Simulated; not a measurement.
**P: what a guessed cell relaxes into**

Aim: relax a trial structure of P and see where it ends.

Method: DFT PBE, scalar-relativistic, plane waves, PAW.

### Step 1. The system as given

The structure is orthorhombic, space group Cmmm (No. 65). The conventional cell has a = 6.365 Å, b = 8.120 Å, c = 14.000 Å, α = 90.00°, β = 90.00°, γ = 90.00°. Around P (site symmetry 2mm) lie 1 P at 1.92 Å. P (site symmetry mmm) is surrounded by 2 P at 1.92 Å.

Coordinates:

```
P
1.0
     5.15860    0.00000    0.00000
    -1.23149    5.00945    0.00000
     0.00000    0.00000   14.00000
P
3
Direct
  0.80138 0.80138 0.50000
  0.19862 0.19862 0.50000
  0.50000 0.50000 0.50000
```

The cell is invented: random sheet by layer group and Wyckoff sites. The dimensions are guesses.

It is a sheet, periodic along a and b, with vacuum along c; volumes and pressures of the box carry no meaning, and space groups named for it are those of the box.

### Step 2. The guess as it stands, on a coarse mesh

The input, input.yaml:

```yaml
crystal:
  lattice:
    - [5.158604, 0.0, 0.0]
    - [-1.231487, 5.009454, 0.0]
    - [0.0, 0.0, 14.0]
  atoms:
    - { symbol: P, position: [0.80138418, 0.80138418, 0.5] }
    - { symbol: P, position: [0.19861582, 0.19861582, 0.5] }
    - { symbol: P, position: [0.5, 0.5, 0.5] }
  periodic: [true, true, false]
basis:
  ecutwfc: 420
kpoints:
  mp_grid: { grid: [4, 4, 1] }
hamiltonian:
  xc: pbe
scf:
  occupations: { method: gaussian, width: 0.1 }
  lower_state_search: "off"
output:
  forces: true
  stress: true
  eigenvalues: true
```

Run with:

```sh
> dft run input.yaml --threads 1 --pin off --max-ram 2048MiB --backend cpu --events-out ev --progress --plain --runs-dir out
```

Standard output (excerpt; [...] marks lines left out):

```text
Warning: crystal.periodic: the lattice vector that does not repeat stood 0.000° off the slab's normal, 14.000 Å along it as the deck builds it. The run solves the slab on a vector along the normal, 23.800 Å long, with every atom where it was (on the deck's vector they left 14.00 Å outside [...]
Warning: RAYON_NUM_THREADS=1 ignored (pool sized by the plan → 1); use --threads N
[...]
Pseudopotentials: kind: paw
Pseudopotential: P, paw, valence charge 5, recommended cutoff 420 eV (normal), P.paw
Functional definition: PBE
[...]
Crystal: 3 atoms, lattice volume = 615.035 Å³
Basis set: ecut = 420 eV, 12045 PW (Γ), exchange–correlation on 72×72×320 points (8 copies of the dense FFT grid, shifted against one another)
Bands: 12, of which v1, the nominal top of the filled ones, is band 8 counted from 1 (7 counted from 0)
Symmetry: 8 space group operations
[...]
SCF iter   6: F=-2263.394444 eV  HF=-2263.394444 eV  |F-HF|=4.80e-8  |Δ(HF+E_count)|=   6.57e-7  Δρ=1.61e-6  dr2=2.71e-8  ethr=6.67e-10  ⟨swp⟩=12.6  Hψ=616  notcnv=0
[...]
SCF converged after 6 iterations
Free energy (F): -2263.394444 eV
[...]
E sigma→0 (E₀):  -2263.388451 eV
Entropy (-TS):   -0.011986 eV (-3.995 meV/atom)
Fermi energy:    -5.617320 eV
[...]
--- Forces (eV/Å), atoms counted from 1 ---
  atom   1  P      1.16369697     1.48441900     0.00000000
  atom   2  P     -1.16369697    -1.48441900     0.00000000
  atom   3  P      0.00000000     0.00000000     0.00000000
[...]
--- 2D stress c σ (N/m, compression-positive) ---
        2.632069       3.528164       0.000000
        3.528164       4.366744       0.000000
        0.000000       0.000000       0.000000
  P = ½ c Tr σ = 3.4994 N/m
--- Band table (eV; the first three rows and the last of 7) ---
  k-point 0: bands = ["-18.5851", "-15.4863", "-12.9979", "-8.4151", "-7.6238", "-6.0253", "-5.9993", "-5.2573", "-4.3474", "-3.7632", "-3.3801", "-1.4712"]
[...]
```

It took 2.7 s on 1 thread of Intel Xeon 6975P-C (Granite Rapids), shared host; peak memory 0.56 GiB.

The probe gives largest force 1.89 eV/Å, gap on this mesh none (metal). A cheap, loose relaxation comes first.

(Part 1 of 3 ends here.)
